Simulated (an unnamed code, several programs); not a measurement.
Mg2TeS as one 4-atom ordering (R-3m) on the rocksalt lattice, relaxed with PBE in the unnamed code (plane waves, PAW): the symmetry is R-3m (No. 166, trigonal); conventional cell a = 3.966 Å, c = 19.495 Å, 22.13 Å³ an atom. S is surrounded by 6 Mg at 2.71 Å; Te is surrounded by 6 Mg at 2.91 Å; Mg is surrounded by 3 S at 2.71 Å and 3 Te at 2.91 Å. The cell was then scaled with its shape and fractional coordinates held, which makes it stiffer than a relaxed compression. Computed, not measured; no magnetism was allowed, and whether the structure is a known phase isn't checked.

```csv
V (Å³/atom),E (meV/atom)
20.803,16.05
21.467,3.86
22.131,0.00
23.459,12.68
```

Task: Pass a cubic E = c₀ + c₁u + c₂u² + c₃u³, with u = V − 21.965 Å³, through these points.

Result: c₀ = 0.25, c₁ = -2.875, c₂ = 8.471, c₃ = -0.6533 (meV and Å³).

Task: Where is the minimum, and what bulk modulus follows?

Result: dE/du = 0 at u = +0.173, so V₀ = 22.14 Å³. B = V₀ d²E/dV² = 22.14 × (2c₂ + 6c₃u) = 22.14 × 16.263 = 360 meV/Å³, and 1 meV/Å³ is 0.16022 GPa: 58 GPa. A third-order Birch-Murnaghan fit to all five points gives 22.14 Å³ and 57 GPa.

Task: Predict the energy and the pressure at the withheld volume, 22.795 Å³.

Result: With u = +0.830: E ≈ 3.33 meV and P = −dE/dV ≈ -1.58 GPa. The run gives 3.28 meV and, from its stress, -1.57 GPa.

Timing: 5 of the runs behind this (PBE single point; inputs of 4 atoms) took 2.2 to 2.7 s of wall time each (median 2.4 s), on 2 threads of Arm Neoverse V1. Launch command: `dft run input.yaml --threads 2 --pin off --max-ram 2764MiB --backend cpu --events-out ev --progress --plain --runs-dir out`. The hosts were shared with other jobs. The unnamed code was a development build.
